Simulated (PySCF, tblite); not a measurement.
# C₄H₁₃BrSi₂: geometry, infrared bands and NMR shifts

Wanted: the infrared bands and NMR shifts of C₄H₁₃BrSi₂ (`CCC[C@H](Br)[SiH2][SiH3]`), by calculation.

Programs: tblite 0.8.0 and PySCF 2.14.0, with density-fitted response routines of our own. Each step states its level of theory. These are calculated values for one molecule in the gas phase, unless marked as measured. Atoms count from 0, in the outputs and in this text.

### Step 1. The starting structure

20 atoms, charge 0, multiplicity 1; geometry from: force field or distance geometry start.

Bonds of the start (Å): C0–C1 1.51, C1–C2 1.54, C2–C3 1.53, C3–Br4 1.96, C3–Si5 1.87, Si5–Si6 2.31, C0–H7 1.09, C0–H8 1.10, C0–H9 1.11, C1–H10 1.09, C1–H11 1.11, C2–H12 1.09, C2–H13 1.09, C3–H14 1.11, Si5–H15 1.49, Si5–H16 1.49, Si6–H17 1.49, Si6–H18 1.48, Si6–H19 1.50.

### Step 2. Geometry optimisation with GFN2-xTB

Job settings and geometry (Å):

```
{"job": {"kind": "relax", "xc": "GFN2-xTB", "basis": "xTB"}, "charge": 0, "multiplicity": 1}
C     -3.416100     0.028400     0.081600
C     -2.057100     0.611000     0.389300
C     -0.932800    -0.174100    -0.316900
C      0.468700     0.339000     0.018300
Br     0.759500     2.076500    -0.837000
Si     1.860500    -0.793800    -0.500000
Si     3.827100    -0.138400     0.519600
H     -3.626000     0.085500    -0.986900
H     -3.490100    -1.017500     0.400100
H     -4.206400     0.595800     0.609800
H     -2.042700     1.659700     0.104900
H     -1.893700     0.564100     1.484200
H     -1.118400    -0.133800    -1.394600
H     -1.028400    -1.226600    -0.031300
H      0.536600     0.542800     1.102900
H      1.544100    -2.181900    -0.052100
H      2.005900    -0.828500    -1.977700
H      4.920400    -1.104100     0.210600
H      4.241200     1.217300     0.082200
H      3.642600    -0.110900     2.005100
```

Started as:

```sh
OMP_NUM_THREADS=1 python probes_run.py task.json out
```

This one command runs all jobs of the session in turn.

Output:

```text
step      E/eV     max force
  0    -618.28204    1.612
  1    -618.35319    0.683
  2    -618.37825    0.326
  3    -618.38757    0.276
  4    -618.39202    0.159
  5    -618.39612    0.144
  6    -618.39982    0.192
  7    -618.40364    0.237
  8    -618.40700    0.174
  9    -618.40962    0.144
 10    -618.41162    0.105
 11    -618.41312    0.105
 12    -618.41409    0.077
 13    -618.41468    0.047
 14    -618.41505    0.050
 15    -618.41534    0.043
 16    -618.41561    0.034
 17    -618.41584    0.032
 18    -618.41607    0.036
 19    -618.41634    0.044
 20    -618.41665    0.042
 21    -618.41702    0.045
 22    -618.41741    0.041
 23    -618.41780    0.048
 24    -618.41816    0.040
 25    -618.41851    0.040
 26    -618.41885    0.045
 27    -618.41921    0.058
 28    -618.41959    0.061
 29    -618.41996    0.055
 30    -618.42032    0.043
 31    -618.42070    0.056
 32    -618.42115    0.081
 33    -618.42167    0.081
 34    -618.42225    0.074
 35    -618.42287    0.076
 36    -618.42354    0.067
 37    -618.42420    0.062
 38    -618.42476    0.056
 39    -618.42516    0.047
 40    -618.42546    0.036
 41    -618.42573    0.034
 42    -618.42596    0.039
 43    -618.42612    0.029
 44    -618.42623    0.026
 45    -618.42634    0.023
 46    -618.42643    0.023
 47    -618.42652    0.025
 48    -618.42660    0.028
 49    -618.42670    0.026
 50    -618.42684    0.027
 51    -618.42700    0.030
 52    -618.42712    0.024
 53    -618.42723    0.026
 54    -618.42735    0.036
 55    -618.42751    0.038
 56    -618.42769    0.034
 57    -618.42782    0.029
 58    -618.42790    0.022
 59    -618.42799    0.029
 60    -618.42811    0.041
 61    -618.42826    0.039
 62    -618.42840    0.033
 63    -618.42851    0.029
 64    -618.42860    0.023
 65    -618.42869    0.027
 66    -618.42878    0.025
 67    -618.42884    0.022
 68    -618.42889    0.015
 69    -618.42892    0.015
 70    -618.42895    0.015
 71    -618.42898    0.012
 72    -618.42900    0.013
 73    -618.42903    0.010
 74    -618.42905    0.013
 75    -618.42908    0.013
 76    -618.42911    0.013
 77    -618.42913    0.013
 78    -618.42916    0.011
 79    -618.42919    0.012
 80    -618.42923    0.016
 81    -618.42927    0.014
 82    -618.42929    0.011
 83    -618.42931    0.010
```

Step by step: (not every step is listed)

| step | energy from step 0 (eV) | largest force (eV/Å) |
| --- | --- | --- |
| 0 | 0.0000 | 1.6119 |
| 1 | -0.0711 | 0.6834 |
| 2 | -0.0962 | 0.3265 |
| 3 | -0.1055 | 0.2758 |
| 4 | -0.1100 | 0.1589 |
| 5 | -0.1141 | 0.1436 |
| 6 | -0.1178 | 0.1924 |
| 7 | -0.1216 | 0.2368 |
| 8 | -0.1250 | 0.1744 |
| 15 | -0.1333 | 0.0430 |
| 22 | -0.1354 | 0.0414 |
| 29 | -0.1379 | 0.0553 |
| 36 | -0.1415 | 0.0669 |
| 43 | -0.1441 | 0.0285 |
| 50 | -0.1448 | 0.0275 |
| 57 | -0.1458 | 0.0287 |
| 64 | -0.1466 | 0.0226 |
| 71 | -0.1469 | 0.0124 |
| 78 | -0.1471 | 0.0110 |
| 79 | -0.1471 | 0.0124 |
| 80 | -0.1472 | 0.0157 |
| 81 | -0.1472 | 0.0142 |
| 82 | -0.1472 | 0.0109 |
| 83 | -0.1473 | 0.0103 |

Distances of close pairs at the start and the end, largest changes first:

| bond | before (Å) | after (Å) | change (Å) |
| --- | --- | --- | --- |
| C3–Si5 | 1.868 | 1.922 | +0.054 |
| Si6–H19 | 1.497 | 1.467 | -0.030 |
| Si6–H17 | 1.491 | 1.464 | -0.028 |
| Si6–H18 | 1.483 | 1.462 | -0.022 |
| C3–Br4 | 1.958 | 1.979 | +0.021 |
| C0–H9 | 1.107 | 1.087 | -0.020 |
| Si5–H15 | 1.492 | 1.473 | -0.020 |
| Si5–H16 | 1.485 | 1.468 | -0.017 |

The end geometry stands in the next job.

### Step 3. Infrared spectrum with GFN2-xTB

Job settings and geometry (Å):

```
{"job": {"kind": "ir", "xc": "GFN2-xTB", "basis": "xTB"}, "charge": 0, "multiplicity": 1}
C     -3.439845     0.054344    -0.010248
C     -2.075041     0.617049     0.363852
C     -0.938653    -0.219940    -0.220462
C      0.440431     0.255335     0.187941
Br     0.769178     2.077768    -0.510531
Si     1.890194    -0.821828    -0.469143
Si     3.890804    -0.097603     0.438153
H     -3.552082     0.011857    -1.091399
H     -3.562244    -0.951118     0.387468
H     -4.231127     0.682059     0.391931
H     -1.995493     1.642499    -0.003847
H     -1.978883     0.645942     1.452865
H     -1.016764    -0.227571    -1.310727
H     -1.039438    -1.254326     0.123744
H      0.484519     0.379262     1.271863
H      1.499737    -2.197969    -0.118358
H      1.782467    -0.728351    -1.930502
H      4.944586    -1.058951     0.110367
H      4.310460     1.214340    -0.051697
H      3.812047    -0.012119     1.900849
```

Output:

```text
mode    cm-1     km/mol
  1      10.9      0.13
  2      40.5      0.17
  3      67.5      0.16
  4      73.6      0.64
  5      94.8      0.58
  6     135.1      0.44
  7     158.9      2.35
  8     229.2      0.32
  9     261.2      1.58
 10     296.0      6.85
 11     366.2     43.92
 12     411.5     19.02
 13     457.1     28.66
 14     468.4      6.95
 15     479.7      1.89
 16     508.4      8.51
 17     627.9     36.36
 18     684.0    634.91
 19     757.7     28.54
 20     776.7    375.26
 21     789.1      2.74
 22     799.6    143.43
 23     808.4     98.82
 24     812.0    138.03
 25     903.9      3.57
 26     935.0      1.11
 27    1050.7      4.69
 28    1092.8     25.84
 29    1095.6      0.46
 30    1121.1      6.06
 31    1153.0     13.15
 32    1221.0      9.81
 33    1257.3      9.47
 34    1287.0      2.70
 35    1315.3      5.58
 36    1370.7      2.53
 37    1417.1      0.90
 38    1480.8      2.30
 39    1492.8      0.22
 40    1503.9      3.80
 41    1505.3      1.74
 42    2177.7    306.45
 43    2213.8      3.97
 44    2230.5    428.93
 45    2254.6    340.67
 46    2272.6    278.37
 47    2940.7     12.90
 48    2944.7     25.49
 49    2960.0     20.45
 50    2973.1     43.52
 51    2983.9     34.72
 52    3028.5     50.48
 53    3034.7     38.30
 54    3042.1     31.12
```

The strongest bands and the atoms that carry them (share of the mass-weighted mode):

| cm⁻¹ | km/mol | atoms |
| --- | --- | --- |
| 684 | 634.9 | H15 39 %, H16 34 %, Si5 13 % |
| 777 | 375.3 | H16 23 %, H18 20 %, H15 19 %, H19 17 % |
| 800 | 143.4 | H17 52 %, H19 36 % |
| 812 | 138.0 | H16 32 %, H15 29 %, H17 14 %, H18 11 % |
| 2178 | 306.4 | H15 93 % |
| 2230 | 428.9 | H19 51 %, H16 45 % |
| 2255 | 340.7 | H17 97 % |
| 2273 | 278.4 | H18 96 % |

### Step 4. NMR shieldings: PBE0/pcSseg-1

Same as in step 3 but for these lines:

```diff
@@ -1,2 +1,2 @@
-{"job": {"kind": "ir", "xc": "GFN2-xTB", "basis": "xTB"}, "charge": 0, "multiplicity": 1}
+{"job": {"kind": "nmr", "xc": "PBE0", "basis": "pcSseg-1"}, "charge": 0, "multiplicity": 1}
 C     -3.439845     0.054344    -0.010248
```

Method: GIAO PBE0/pcSseg-1 NMR shielding, non-relativistic, gas phase.

Output:

```text
coarse grid: 73016 points
cycle   1  E = -3312.2897964915  dE = -9.424e-01  |g| = 7.500e-01  |ddm| = 3.911e+00
cycle   2  E = -3312.2918967017  dE = -2.100e-03  |g| = 4.773e-01  |ddm| = 6.683e-01
cycle   3  E = -3312.3247566572  dE = -3.286e-02  |g| = 1.416e-01  |ddm| = 4.633e-01
cycle   4  E = -3312.3296618078  dE = -4.905e-03  |g| = 2.479e-02  |ddm| = 1.536e-01
cycle   5  E = -3312.3297863497  dE = -1.245e-04  |g| = 7.982e-03  |ddm| = 3.107e-02
cycle   6  E = -3312.3298026469  dE = -1.630e-05  |g| = 2.026e-03  |ddm| = 9.288e-03
cycle   7  E = -3312.3298034902  dE = -8.433e-07  |g| = 6.334e-04  |ddm| = 2.321e-03
final grid: 151600 points
cycle   8  E = -3312.3297828019  dE =  4.370e-08  |g| = 8.655e-04  |ddm| = 2.033e-03
cycle   9  E = -3312.3297825862  dE =  2.157e-07  |g| = 1.277e-03  |ddm| = 1.884e-03
cycle  10  E = -3312.3297829773  dE = -3.912e-07  |g| = 1.190e-04  |ddm| = 1.193e-03
cycle  11  E = -3312.3297829810  dE = -3.693e-09  |g| = 8.484e-06  |ddm| = 1.172e-04
cycle  12  E = -3312.3297829810  dE = -2.456e-11  |g| = 2.939e-06  |ddm| = 1.403e-05
converged SCF energy = -3312.3297829810

GIAO shielding tensors (ppm)
atom      isotropic    diamagn.    paramagn.     s11        s22        s33       span
  0 C      170.670     244.344     -73.673    159.525    164.272    188.214     28.689
  1 C      158.415     247.164     -88.749    140.979    162.320    171.948     30.969
  2 C      141.796     250.332    -108.536    123.655    136.817    164.916     41.260
  3 C      135.761     252.482    -116.721     97.943    143.696    165.644     67.701
  4 Br    2256.059    3125.613    -869.554   1750.368   2083.315   2934.495   1184.127
  5 Si     405.813     881.137    -475.324    365.260    383.217    468.961    103.701
  6 Si     466.951     879.731    -412.780    455.647    467.929    477.277     21.630
  7 H       30.791      28.457       2.334     26.211     29.292     36.869     10.658
  8 H       30.711      28.516       2.195     26.163     28.879     37.091     10.928
  9 H       30.376      26.328       4.049     25.409     27.525     38.195     12.787
 10 H       29.342      31.809      -2.467     22.477     31.325     34.224     11.747
 11 H       30.526      31.943      -1.417     25.158     31.072     35.347     10.189
 12 H       30.039      33.803      -3.764     25.621     31.009     33.487      7.866
 13 H       29.925      34.110      -4.185     23.824     30.778     35.172     11.348
 14 H       28.464      34.080      -5.616     24.578     26.899     33.914      9.336
 15 H       27.496      30.158      -2.662     22.963     26.105     33.420     10.457
 16 H       27.622      30.028      -2.406     24.094     26.797     31.974      7.880
 17 H       28.313      27.896       0.417     24.689     25.426     34.824     10.136
 18 H       27.956      28.764      -0.808     23.674     27.573     32.621      8.948
 19 H       28.237      28.969      -0.733     24.574     26.532     33.604      9.030
```

Run time: 90 s. Hardware: 1 thread of Arm Neoverse N1, shared host; peak memory 0.94 GiB.

The references, computed at this level on geometries of the same kind, shield at (ppm): ¹H TMS 31.72, ¹³C TMS 186.9, ²⁹Si TMS 349.2, ⁷⁹Br HBr 2622. Their shielding less the atom's gives the shift. The references are single molecules in the gas phase. Atoms listed in one row are averaged.

| atoms | environment | σ (ppm) | δ (ppm) | δ scaled to CDCl3 |
| --- | --- | --- | --- | --- |
| C3 | sp3 CH bonded to Br and Si | 135.8 | 51.2 | 33.2 |
| C2 | sp3 CH2 | 141.8 | 45.1 | 42.1 |
| C1 | sp3 CH2 | 158.4 | 28.5 | 25.9 |
| C0 | methyl carbon | 170.7 | 16.3 | 13.9 |
| H15 | hydrogen on a silicon bonded to C, Si | 27.50 | 4.22 | – |
| H16 | hydrogen on a silicon bonded to C, Si | 27.62 | 4.09 | – |
| H17, H18, H19 | hydrogen on a silicon bonded to Si | 28.17 | 3.55 | – |
| H14 | hydrogen on an sp3 CH bonded to Br and Si | 28.46 | 3.25 | 3.17 |
| H10 | hydrogen on an sp3 CH2 | 29.34 | 2.38 | 2.34 |
| H13 | hydrogen on an sp3 CH2 | 29.92 | 1.79 | 1.79 |
| H12 | hydrogen on an sp3 CH2 | 30.04 | 1.68 | 1.69 |
| H11 | hydrogen on an sp3 CH2 | 30.53 | 1.19 | 1.23 |
| H7, H8, H9 | hydrogen on a methyl carbon | 30.63 | 1.09 | 1.13 |
| Br4 | bromine bonded to C | 2256 | 366 | – |
| Si5 | silicon bonded to C, Si, 2 H | 405.8 | -56.7 | – |
| Si6 | silicon bonded to Si, 3 H | 467.0 | -117.8 | – |

The scaled column applies a straight-line fit of computed shieldings to shifts measured in CDCl3, with any fitted terms for Cl, Br or S neighbours (root-mean-square error 0.16 ppm for H, 1.9 ppm for C).

The run also stored atomic charges by several schemes (e):

| atoms | Mulliken | IAO | Hirshfeld | ESP fit |
| --- | --- | --- | --- | --- |
| C0 | -0.26 | -0.42 | -0.12 | -0.37 |
| C1 | -0.26 | -0.25 | -0.07 | 0.22 |
| C2 | -0.18 | -0.25 | -0.07 | 0.08 |
| C3 | -0.51 | -0.38 | -0.08 | -0.61 |
| Br4 | -0.16 | -0.09 | -0.03 | -0.07 |
| Si5 | 0.39 | 0.45 | 0.23 | 0.32 |
| Si6 | 0.20 | 0.29 | 0.21 | 0.16 |

Mayer bond orders: C0–C1 1.07, C1–C2 1.02, C2–C3 1.00, C3–Br4 0.98, C3–Si5 0.81, Si5–Si6 0.92.

### Step 5. Outcome

| quantity | value |
| --- | --- |
| strongest single infrared mode (GFN2-xTB) | 684 cm⁻¹, 635 km/mol |
| zero-point energy (GFN2-xTB) | 94.9 kcal/mol |
| ¹³C shifts against TMS (PBE0/pcSseg-1) | 51.2, 45.1, 28.5, 16.3 ppm |
| ¹H shifts against TMS (PBE0/pcSseg-1, means over atoms taken as alike) | 4.22, 4.09, 3.55, 3.25, 2.38, 1.79, 1.68, 1.19, 1.09 ppm |
| ⁷⁹Br shifts against HBr (PBE0/pcSseg-1) | 366 ppm |
| ²⁹Si shifts against TMS (PBE0/pcSseg-1) | -56.7, -117.8 ppm |

**Reading.** Over 83 steps the energy fell by 0.147 eV; of the close pairs, C3–Si5 changed most, 1.868 to 1.922 Å. No mode is imaginary among the 54: a minimum at this level. The strongest single mode, at 684 cm⁻¹, moves mainly H15 and H16. GFN2-xTB is a fitted tight-binding method: band positions and strengths are rough. Its intensities can rank the bands wrongly. C3 stands next to heavy halogen, whose spin-orbit shielding this run leaves out, so the computed shift lies too far downfield, most of all for carbon beside Br or I. At PBE0/pcSseg-1: Shielding is most anisotropic at Br4 (span 1184 ppm, paramagnetic term -870 ppm). Spin-orbit coupling is left out, which matters for shieldings and couplings at and beside the heavy atoms.
